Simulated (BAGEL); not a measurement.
# AlH2SBr (SMILES [SH][AlH][Br]): HF/cc-pVDZ (density fitting with qzvpp-jkfit)

Aim: the vertical ionisation energy of AlH2SBr at HF/cc-pVDZ (density fitting with qzvpp-jkfit), from 2 runs. 

Program for the calculation: BAGEL 1.2.2.

1 further run of the same task is left out (for a known fault of the program).

### 1 Starting point

AlH2SBr: 5 atoms, total charge 0, spin state singlet. As SMILES, `[SH][AlH][Br]`. Geometry: relaxed at PBE0-D4/def2-TZVP. This is one conformer, not always the lowest.

Bond lengths: S1–Al2 2.170 Å, Al2–Br3 2.253 Å, S1–H4 1.345 Å, Al2–H5 1.569 Å. Angles: S1–Al2–Br3 118.8°, S1–Al2–H5 120.6°, Br3–Al2–H5 120.6°, Al2–S1–H4 93.1°.

### 2 A single-point energy at HF/cc-pVDZ (density fitting with qzvpp-jkfit)

calc.json

```json
{ "bagel" : [

{
  "title" : "molecule",
  "basis" : "cc-pvdz.json",
  "df_basis" : "qzvpp-jkfit",
  "angstrom" : true,
  "geometry" : [
    { "atom" : "S", "xyz" : [   -1.672800,   -0.006500,    0.297400 ] },
    { "atom" : "Al", "xyz" : [    0.491600,    0.125600,    0.390900 ] },
    { "atom" : "Br", "xyz" : [    1.687800,   -0.358500,   -1.456100 ] },
    { "atom" : "H", "xyz" : [   -1.666700,   -0.383200,   -0.993500 ] },
    { "atom" : "H", "xyz" : [    1.210000,    0.548800,    1.719900 ] }
  ]
},
{ "title" : "hf" },
{ "title" : "print", "file" : "orbitals.molden", "orbitals" : true }

]}
```

The basis set cc-pVDZ is read from a file made from the Basis Set Exchange's data (not shown).

The run is started by

```
$ BAGEL_NUM_THREADS=1 BAGEL calc.json > calc.out
```

The log of the run:

```text
* using 1 threads per process

  ===============================================================
  ===============================================================

  *** Geometry ***

  { "atom" : "S", "xyz" : [     -3.161134,     -0.012283,      0.562005 ] },
  { "atom" : "Al", "xyz" : [      0.928989,      0.237350,      0.738694 ] },
  { "atom" : "Br", "xyz" : [      3.189480,     -0.677467,     -2.751630 ] },
  { "atom" : "H", "xyz" : [     -3.149607,     -0.724143,     -1.877443 ] },
  { "atom" : "H", "xyz" : [      2.286569,      1.037082,      3.250140 ] },

  Number of auxiliary basis functions:      558

  Since a DF basis is specified, we compute 2- and 3-index integrals:
    o Being stored without compression. Storage requirement is 0.024 GB

  Number of basis functions:       73
  Number of electrons      :       66

    * METHOD: MOLECULE                             0.32

  *** RHF ***

  === Nuclear Repulsion ===
   262.4750335911

      * DIIS with orbital gradients will be used.

  === RHF iteration (cc-pvdz.json) ===
      0      -3213.07249418          0.00619559           0.12
      1      -3213.11187613          0.00252105           0.12
      2      -3213.11634958          0.00082511           0.11
      3      -3213.11697999          0.00011622           0.11
      4      -3213.11699375          0.00003833           0.11
      5      -3213.11699550          0.00000911           0.11
      6      -3213.11699561          0.00000209           0.11
      7      -3213.11699562          0.00000046           0.11
      8      -3213.11699562          0.00000014           0.11
      9      -3213.11699562          0.00000005           0.11
     10      -3213.11699562          0.00000001           0.11
    * SCF iteration converged.

    * Permanent dipole moment:
           (    0.015347,    -0.021608,    -0.071728) a.u.

    * METHOD: HF                                   1.52

    * METHOD: PRINT                                0.01

  ===============================================================
```

It took 2 s on 1 thread of Arm Neoverse V1, shared host; peak memory 0.13 GiB.

### 3 The doublet cation at the same level

calc.json

```json
{ "bagel": [

{
  "title": "molecule",
  "basis": "cc-pvdz.json",
  "df_basis": "qzvpp-jkfit",
  "angstrom": true,
  "geometry": [
    { "atom": "S", "xyz": [   -1.672800,   -0.006500,    0.297400 ] },
    { "atom": "Al", "xyz": [    0.491600,    0.125600,    0.390900 ] },
    { "atom": "Br", "xyz": [    1.687800,   -0.358500,   -1.456100 ] },
    { "atom": "H", "xyz": [   -1.666700,   -0.383200,   -0.993500 ] },
    { "atom": "H", "xyz": [    1.210000,    0.548800,    1.719900 ] }
  ]
},
{
  "title": "uhf",
  "charge": 1,
  "nopen": 1
},
{
  "title": "print",
  "file": "orbitals.molden",
  "orbitals": true
}

]}
```

The basis set cc-pVDZ is read from a file made from the Basis Set Exchange's data (not shown).

The run is started by

```
$ BAGEL_NUM_THREADS=1 BAGEL calc.json > calc.out
```

The log of the run:

```text
* using 1 threads per process

  ===============================================================
  ===============================================================

  *** Geometry ***

  { "atom" : "S", "xyz" : [     -3.161134,     -0.012283,      0.562005 ] },
  { "atom" : "Al", "xyz" : [      0.928989,      0.237350,      0.738694 ] },
  { "atom" : "Br", "xyz" : [      3.189480,     -0.677467,     -2.751630 ] },
  { "atom" : "H", "xyz" : [     -3.149607,     -0.724143,     -1.877443 ] },
  { "atom" : "H", "xyz" : [      2.286569,      1.037082,      3.250140 ] },

  Number of auxiliary basis functions:      558

  Since a DF basis is specified, we compute 2- and 3-index integrals:
    o Being stored without compression. Storage requirement is 0.024 GB

  Number of basis functions:       73
  Number of electrons      :       66

    * METHOD: MOLECULE                             0.33

  *** Open-shell HF ***

  === Nuclear Repulsion ===
   262.4750335911

      * DIIS with orbital gradients will be used.

  === UHF iteration (cc-pvdz.json) ===
      0      -3212.68962391          0.01867095           0.24
      1      -3212.76378541          0.00626989           0.23
      2      -3212.77241693          0.00265268           0.23
      3      -3212.77387295          0.00069507           0.24
      4      -3212.77414151          0.00014004           0.23
      5      -3212.77415836          0.00006033           0.23
      6      -3212.77416464          0.00001522           0.23
      7      -3212.77416552          0.00000595           0.23
      8      -3212.77416582          0.00000189           0.23
      9      -3212.77416589          0.00000066           0.23
     10      -3212.77416591          0.00000032           0.23
     11      -3212.77416591          0.00000015           0.23
     12      -3212.77416591          0.00000005           0.23
     13      -3212.77416591          0.00000002           0.23
     14      -3212.77416591          0.00000001           0.23
     15      -3212.77416591          0.00000001           0.22
    * SCF iteration converged.

    * S^2 (UHF) is 0.7598

    * Permanent dipole moment:
           (    2.869354,    -0.263375,    -1.365076) a.u.

    * METHOD: UHF                                  3.95

    * METHOD: PRINT                                0.01

  ===============================================================
```

Wall time 4.5 s (1 thread of Arm Neoverse V1, shared host); peak memory 0.13 GiB.

### 4 Summary of results

Level: HF/cc-pVDZ (density fitting with qzvpp-jkfit).

| quantity | value |
| --- | --- |
| singlet AlH2SBr: total energy | -3213.11700 Eh |
| singlet AlH2SBr: dipole moment | 0.19 D |
| singlet AlH2SBr: HOMO energy | -10.71 eV |
| singlet AlH2SBr: LUMO energy | 1.52 eV |
| singlet AlH2SBr: HOMO–LUMO gap | 12.23 eV |
| doublet cation: total energy | -3212.77417 Eh |
| doublet cation: ⟨S²⟩ | 0.760 |
| vertical ionisation energy (to the doublet cation) | 9.329 eV |

**Reading.** The vertical ionisation energy comes to 9.33 eV (900 kJ/mol). The negative HOMO energy of the first species, 10.71 eV, lies 1.38 eV above that difference.
